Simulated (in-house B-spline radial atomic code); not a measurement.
**Rg⁸⁸⁺: excited configurations in jj coupling**

How much energy does it take to promote electrons of Rg⁸⁸⁺ to other shells? Each configuration is solved by itself and compared with the reference.

The numbers are computed with in-house B-spline radial atomic code version 1 (Dirac-Hartree-Fock, average of configuration, Fermi nucleus, basis-set limit), except any that are marked as measured or tabulated.

### Step 1. Starting point

```
element       : roentgenium (Z = 111)
charge        : +88
electrons     : 23
configuration : 1s2 2s2 2p6 3s2 3p6 3d-4 3d+1
Hamiltonian   : Dirac-Coulomb
nucleus       : Fermi, rms radius 6.052 fm
```

In configurations, a minus sign after the shell means j = l − 1/2 and a plus sign j = l + 1/2; the count of electrons follows.

The configuration is taken from the isoelectronic series, and need not be the lowest at this charge.

The run's settings:

```ini
Z = 111
electrons = 23.0
configuration = 1s2 2s2 2p6 3s2 3p6 3d-4 3d+1
hamiltonian = dirac
method = hf
spin_polarised = False
nucleus = fermi
rms_radius = 6.0522139476378785
mass_number = 282
atomic_mass = 282.169343
speed_of_light = 137.035999084
```

From the earlier run of the reference: total energy -36497.132996 hartree. Levels, eight at most:

```
orbital  occupation  energy (eV)  <r> (bohr)
  2s1/2           2     -45887.2     0.04080
  2p1/2           2     -44898.5     0.03179
  2p3/2           4     -34464.1     0.04472
  3s1/2           2     -17316.7      0.1051
  3p1/2           2     -16912.5     0.09698
  3p3/2           4     -14137.8      0.1177
  3d3/2           4     -13601.3     0.09973
  3d5/2           1     -13100.6      0.1054
```

### Step 2. Configuration 1s2 2s2 2p6 3s2 3p-2 3p+3 3d-4 3d+2

The settings differ from step 1 so:

```diff
@@ -2,3 +2,3 @@
 electrons = 23.0
-configuration = 1s2 2s2 2p6 3s2 3p6 3d-4 3d+1
+configuration = 1s2 2s2 2p6 3s2 3p-2 3p+3 3d-4 3d+2
 hamiltonian = dirac
```

Main fields of the result record, rounded:

```text
status: converged
iterations: 7
energy [hartree]: {"total": -36458.2154787, "kinetic": 54655.5161354, "nuclear": -94424.0522032, "coulomb": 3664.95466272, "exact_exchange": -354.634073588}
breit [hartree]: {"gaunt": 73.25317, "retardation": -6.687888, "frequency_dependence": -2.169914}
qed [hartree]: {"uehling": -28.57562, "wichmann_kroll": 1.796522}
recoil [hartree]: 0.03959504
orbitals [hartree, bohr; first row names the columns]:
  - ["name", "occ", "eps", "<r>"]
  - ["1s1/2", 2.0, -7191.6399, 0.0099908]
  - ["2s1/2", 2.0, -1685.8497, 0.040795]
  - ["2p1/2", 2.0, -1649.8092, 0.031774]
  - ["2p3/2", 4.0, -1265.9863, 0.044754]
  - ["3s1/2", 2.0, -635.50442, 0.10516]
  - ["3p1/2", 2.0, -620.93911, 0.097008]
  - ["3p3/2", 3.0, -519.46244, 0.11771]
  - ["3d3/2", 4.0, -499.19118, 0.099808]
  - ["3d5/2", 2.0, -480.65639, 0.10551]
sum_r [bohr^k]: {"-1": 851.4661, "1": 1.71187, "2": 0.1852171}
energy_minus_base [hartree]: 38.9175176
```

Run time: 0.26 s. Hardware: 1 thread, shared host.

energy_minus_base is the energy less that of the reference run.

### Step 3. 1s2 2s2 2p6 3s2 3p-2 3p+3 3d-2 3d+3 7f+1

The settings differ from step 2 so:

```diff
@@ -2,3 +2,3 @@
 electrons = 23.0
-configuration = 1s2 2s2 2p6 3s2 3p-2 3p+3 3d-4 3d+2
+configuration = 1s2 2s2 2p6 3s2 3p-2 3p+3 3d-2 3d+3 7f+1
 hamiltonian = dirac
```

Results of the run:

```text
status: converged
iterations: 7
energy [hartree]: {"total": -36023.1974758, "kinetic": 54148.0020315, "nuclear": -93306.1670354, "coulomb": 3471.91020334, "exact_exchange": -336.942675131}
breit [hartree]: {"gaunt": 71.9779, "retardation": -6.569887, "frequency_dependence": -2.184275}
qed [hartree]: {"uehling": -28.59071, "wichmann_kroll": 1.797439}
recoil [hartree]: 0.03962704
orbitals [hartree, bohr; first row names the columns]:
  - ["name", "occ", "eps", "<r>"]
  - ["1s1/2", 2.0, -7201.8429, 0.0099908]
  - ["2s1/2", 2.0, -1695.4236, 0.040771]
  - ["2p1/2", 2.0, -1659.1829, 0.031739]
  - ["2p3/2", 4.0, -1275.7099, 0.044719]
  - ["3s1/2", 2.0, -642.07369, 0.10484]
  - ["3p1/2", 2.0, -626.74055, 0.096709]
  - ["3p3/2", 3.0, -525.87012, 0.11719]
  - ["3d3/2", 2.0, -506.0571, 0.099295]
  - ["3d5/2", 3.0, -487.57195, 0.10494]
  - ["7f7/2", 1.0, -82.422753, 0.74076]
sum_r [bohr^k]: {"-1": 841.3955, "1": 2.352723, "2": 0.7943247}
energy_minus_base [hartree]: 473.935521
```

Wall time 0.38 s (1 thread, shared host).

### Step 4. Configuration 1s2 2s2 2p6 3s2 3p-1 3p+4 3d+5 6g+1

The settings differ from step 3 so:

```diff
@@ -2,3 +2,3 @@
 electrons = 23.0
-configuration = 1s2 2s2 2p6 3s2 3p-2 3p+3 3d-2 3d+3 7f+1
+configuration = 1s2 2s2 2p6 3s2 3p-1 3p+4 3d+5 6g+1
 hamiltonian = dirac
```

Results of the run:

```text
status: converged
iterations: 7
energy [hartree]: {"total": -35916.6951032, "kinetic": 53612.5153744, "nuclear": -92631.599221, "coulomb": 3446.83017344, "exact_exchange": -344.44143006}
breit [hartree]: {"gaunt": 70.7307, "retardation": -6.572888, "frequency_dependence": -2.409159}
qed [hartree]: {"uehling": -28.43042, "wichmann_kroll": 1.785493}
recoil [hartree]: 0.0407008
orbitals [hartree, bohr; first row names the columns]:
  - ["name", "occ", "eps", "<r>"]
  - ["1s1/2", 2.0, -7206.3184, 0.0099893]
  - ["2s1/2", 2.0, -1697.7619, 0.040743]
  - ["2p1/2", 2.0, -1660.5299, 0.031734]
  - ["2p3/2", 4.0, -1278.4852, 0.044664]
  - ["3s1/2", 2.0, -642.57113, 0.10474]
  - ["3p1/2", 1.0, -626.58873, 0.096564]
  - ["3p3/2", 4.0, -526.53816, 0.11701]
  - ["3d5/2", 5.0, -488.47245, 0.10473]
  - ["6g9/2", 1.0, -110.8994, 0.48794]
sum_r [bohr^k]: {"-1": 835.3148, "1": 2.129262, "2": 0.448645}
energy_minus_base [hartree]: 580.437893
```

Run time: 0.31 s. Hardware: 1 thread, shared host.

### Step 5. Configuration 1s2 2s2 2p6 3s2 3p-2 3p+3 3d-4 3d+1 5p+1

The settings differ from step 4 so:

```diff
@@ -2,3 +2,3 @@
 electrons = 23.0
-configuration = 1s2 2s2 2p6 3s2 3p-1 3p+4 3d+5 6g+1
+configuration = 1s2 2s2 2p6 3s2 3p-2 3p+3 3d-4 3d+1 5p+1
 hamiltonian = dirac
```

Results of the run:

```text
status: converged
iterations: 7
energy [hartree]: {"total": -36152.6178025, "kinetic": 54364.8731133, "nuclear": -93704.8591493, "coulomb": 3535.76076777, "exact_exchange": -348.392534229}
breit [hartree]: {"gaunt": 72.92896, "retardation": -6.614887, "frequency_dependence": -2.184493}
qed [hartree]: {"uehling": -28.58576, "wichmann_kroll": 1.797221}
recoil [hartree]: 0.03964711
orbitals [hartree, bohr; first row names the columns]:
  - ["name", "occ", "eps", "<r>"]
  - ["1s1/2", 2.0, -7198.2761, 0.009991]
  - ["2s1/2", 2.0, -1692.4592, 0.040783]
  - ["2p1/2", 2.0, -1656.554, 0.031769]
  - ["2p3/2", 4.0, -1272.4039, 0.044722]
  - ["3s1/2", 2.0, -640.18473, 0.10491]
  - ["3p1/2", 2.0, -626.01498, 0.096747]
  - ["3p3/2", 3.0, -523.62706, 0.11733]
  - ["3d3/2", 4.0, -504.31731, 0.099404]
  - ["3d5/2", 1.0, -485.53965, 0.10508]
  - ["5p3/2", 1.0, -174.96584, 0.36959]
sum_r [bohr^k]: {"-1": 844.9871, "1": 1.97156, "2": 0.32549}
energy_minus_base [hartree]: 344.515194
```

Wall time 0.31 s (1 thread, shared host).

### Step 6. Run with 1s2 2s2 2p6 3s2 3p6 3d+4 6g-1

The settings differ from step 5 so:

```diff
@@ -2,3 +2,3 @@
 electrons = 23.0
-configuration = 1s2 2s2 2p6 3s2 3p-2 3p+3 3d-4 3d+1 5p+1
+configuration = 1s2 2s2 2p6 3s2 3p6 3d+4 6g-1
 hamiltonian = dirac
```

Results of the run:

```text
status: converged
iterations: 7
energy [hartree]: {"total": -36054.4424837, "kinetic": 54146.5054321, "nuclear": -93325.2452051, "coulomb": 3472.31300057, "exact_exchange": -348.015711302}
breit [hartree]: {"gaunt": 72.08449, "retardation": -6.641027, "frequency_dependence": -2.335227}
qed [hartree]: {"uehling": -28.59481, "wichmann_kroll": 1.79801}
recoil [hartree]: 0.03998191
orbitals [hartree, bohr; first row names the columns]:
  - ["name", "occ", "eps", "<r>"]
  - ["1s1/2", 2.0, -7202.0203, 0.0099916]
  - ["2s1/2", 2.0, -1696.4476, 0.040767]
  - ["2p1/2", 2.0, -1659.48, 0.031725]
  - ["2p3/2", 4.0, -1277.1938, 0.044684]
  - ["3s1/2", 2.0, -642.67655, 0.10476]
  - ["3p1/2", 2.0, -625.85804, 0.096662]
  - ["3p3/2", 4.0, -526.07605, 0.11708]
  - ["3d5/2", 4.0, -488.20814, 0.10477]
  - ["6g7/2", 1.0, -111.26807, 0.48566]
sum_r [bohr^k]: {"-1": 841.5673, "1": 2.119601, "2": 0.4448626}
energy_minus_base [hartree]: 442.690513
```

Run time: 0.3 s. Hardware: 1 thread, shared host.

### Step 7. 1s2 2s2 2p6 3s2 3p6 3d-2 3d+3

The settings differ from step 6 so:

```diff
@@ -2,3 +2,3 @@
 electrons = 23.0
-configuration = 1s2 2s2 2p6 3s2 3p6 3d+4 6g-1
+configuration = 1s2 2s2 2p6 3s2 3p6 3d-2 3d+3
 hamiltonian = dirac
```

Results of the run:

```text
status: converged
iterations: 7
energy [hartree]: {"total": -36461.0766865, "kinetic": 54625.7065246, "nuclear": -94371.1935894, "coulomb": 3635.63642844, "exact_exchange": -351.226050157}
breit [hartree]: {"gaunt": 73.10088, "retardation": -6.761096, "frequency_dependence": -2.318984}
qed [hartree]: {"uehling": -28.57948, "wichmann_kroll": 1.797074}
recoil [hartree]: 0.03987976
orbitals [hartree, bohr; first row names the columns]:
  - ["name", "occ", "eps", "<r>"]
  - ["1s1/2", 2.0, -7192.4599, 0.0099916]
  - ["2s1/2", 2.0, -1687.5156, 0.040791]
  - ["2p1/2", 2.0, -1650.7535, 0.031761]
  - ["2p3/2", 4.0, -1268.1097, 0.044721]
  - ["3s1/2", 2.0, -636.80371, 0.10508]
  - ["3p1/2", 2.0, -620.74427, 0.096963]
  - ["3p3/2", 4.0, -520.37704, 0.1176]
  - ["3d3/2", 2.0, -500.09152, 0.099658]
  - ["3d5/2", 3.0, -481.99411, 0.10535]
sum_r [bohr^k]: {"-1": 850.9898, "1": 1.733817, "2": 0.1905774}
energy_minus_base [hartree]: 36.0563098
```

Run time: 0.26 s. Hardware: 1 thread, shared host.

### Step 8. Run with 1s2 2s2 2p6 3s2 3p6 3d+5

The settings differ from step 7 so:

```diff
@@ -2,3 +2,3 @@
 electrons = 23.0
-configuration = 1s2 2s2 2p6 3s2 3p6 3d-2 3d+3
+configuration = 1s2 2s2 2p6 3s2 3p6 3d+5
 hamiltonian = dirac
```

Results of the run:

```text
status: converged
iterations: 7
energy [hartree]: {"total": -36425.62664, "kinetic": 54514.9181035, "nuclear": -94207.1861643, "coulomb": 3627.11294988, "exact_exchange": -360.47152903}
breit [hartree]: {"gaunt": 72.74648, "retardation": -6.755875, "frequency_dependence": -2.345281}
qed [hartree]: {"uehling": -28.58319, "wichmann_kroll": 1.797286}
recoil [hartree]: 0.03992907
orbitals [hartree, bohr; first row names the columns]:
  - ["name", "occ", "eps", "<r>"]
  - ["1s1/2", 2.0, -7193.965, 0.0099916]
  - ["2s1/2", 2.0, -1688.7009, 0.040783]
  - ["2p1/2", 2.0, -1651.5119, 0.031735]
  - ["2p3/2", 4.0, -1269.6836, 0.044722]
  - ["3s1/2", 2.0, -637.22553, 0.10503]
  - ["3p1/2", 2.0, -619.96056, 0.096952]
  - ["3p3/2", 4.0, -521.19833, 0.11748]
  - ["3d5/2", 5.0, -482.54601, 0.10525]
sum_r [bohr^k]: {"-1": 849.5124, "1": 1.744057, "2": 0.1927816}
energy_minus_base [hartree]: 71.5063564
```

Run time: 0.24 s. Hardware: 1 thread, shared host.

Radial density 4πr²n(r) and radial functions P(r) = rR(r):

```
r (bohr)     4πr²n    3p3/2   3d5/2
0.000792     54.03   0.0163  0.0001
 0.00110     75.44   0.0292  0.0002
 0.00153     102.2   0.0521  0.0005
 0.00213     133.0   0.0922  0.0012
 0.00295     163.5   0.1596  0.0031
 0.00411     188.0   0.2737  0.0077
 0.00570     197.5   0.4540  0.0188
 0.00793     188.3   0.7287  0.0451
  0.0110     169.1   1.1037  0.1042
  0.0153     163.1   1.5490  0.2326
  0.0213     186.4   1.9214  0.4912
  0.0296     209.2   1.9272  0.9556
  0.0411     180.7   1.1987  1.6697
  0.0571     130.9  -0.4028  2.5277
  0.0793     135.5  -2.2895  3.1417
   0.110     131.6  -3.2012  2.9877
   0.153     58.53  -2.4462  1.9616
   0.213     8.336  -0.9919  0.7674
   0.296    0.2684  -0.1826  0.1475
   0.411  0.001160  -0.0117  0.0106
```

Clear maxima of the radial density (full grid of the record): 0.0057, 0.030, 0.093 bohr.

X-ray form factor of the spherical density:

```
sinθ/λ (1/Å)  f (electrons)
           0         23.000
         0.1         22.986
         0.2         22.943
         0.3         22.873
         0.4         22.774
         0.6         22.497
         0.8         22.116
           1         21.641
         1.4         20.445
         1.8         19.000
         2.5         16.174
           4         10.681
           6          6.798
```

### Step 9. The excitation energies

| net move | configuration | energy above the reference (eV) | largest <r> (bohr) |
| --- | --- | --- | --- |
| 2×3d3/2 → 2×3d5/2 | 1s2 2s2 2p6 3s2 3p6 3d-2 3d+3 | 981.14 | 0.118 |
| 3p3/2 → 3d5/2 | 1s2 2s2 2p6 3s2 3p-2 3p+3 3d-4 3d+2 | 1059.00 | 0.118 |
| 4×3d3/2 → 4×3d5/2 | 1s2 2s2 2p6 3s2 3p6 3d+5 | 1945.79 | 0.117 |
| 3p3/2 → 5p3/2 | 1s2 2s2 2p6 3s2 3p-2 3p+3 3d-4 3d+1 5p+1 | 9374.74 | 0.370 |
| 4×3d3/2 → 3×3d5/2, 6g7/2 | 1s2 2s2 2p6 3s2 3p6 3d+4 6g-1 | 12046.2 | 0.486 |
| 2×3d3/2, 3p3/2 → 2×3d5/2, 7f7/2 | 1s2 2s2 2p6 3s2 3p-2 3p+3 3d-2 3d+3 7f+1 | 12896.4 | 0.741 |
| 4×3d3/2, 3p1/2 → 4×3d5/2, 6g9/2 | 1s2 2s2 2p6 3s2 3p-1 3p+4 3d+5 6g+1 | 15794.5 | 0.488 |

The lowest of them is 2×3d3/2 → 2×3d5/2 at 981.14 eV and the highest 4×3d3/2, 3p1/2 → 4×3d5/2, 6g9/2 at 15794.5 eV. 1 of them lies more than 2 % above the ionisation threshold that Koopmans' theorem gives (13100.6 eV), where such states can decay by emitting an electron. Two partly filled shells share a symmetry and can mix in the average, which may lower the energy, for: 3p3/2 → 5p3/2. These are averages over configurations, without correlation, not spectroscopic levels.
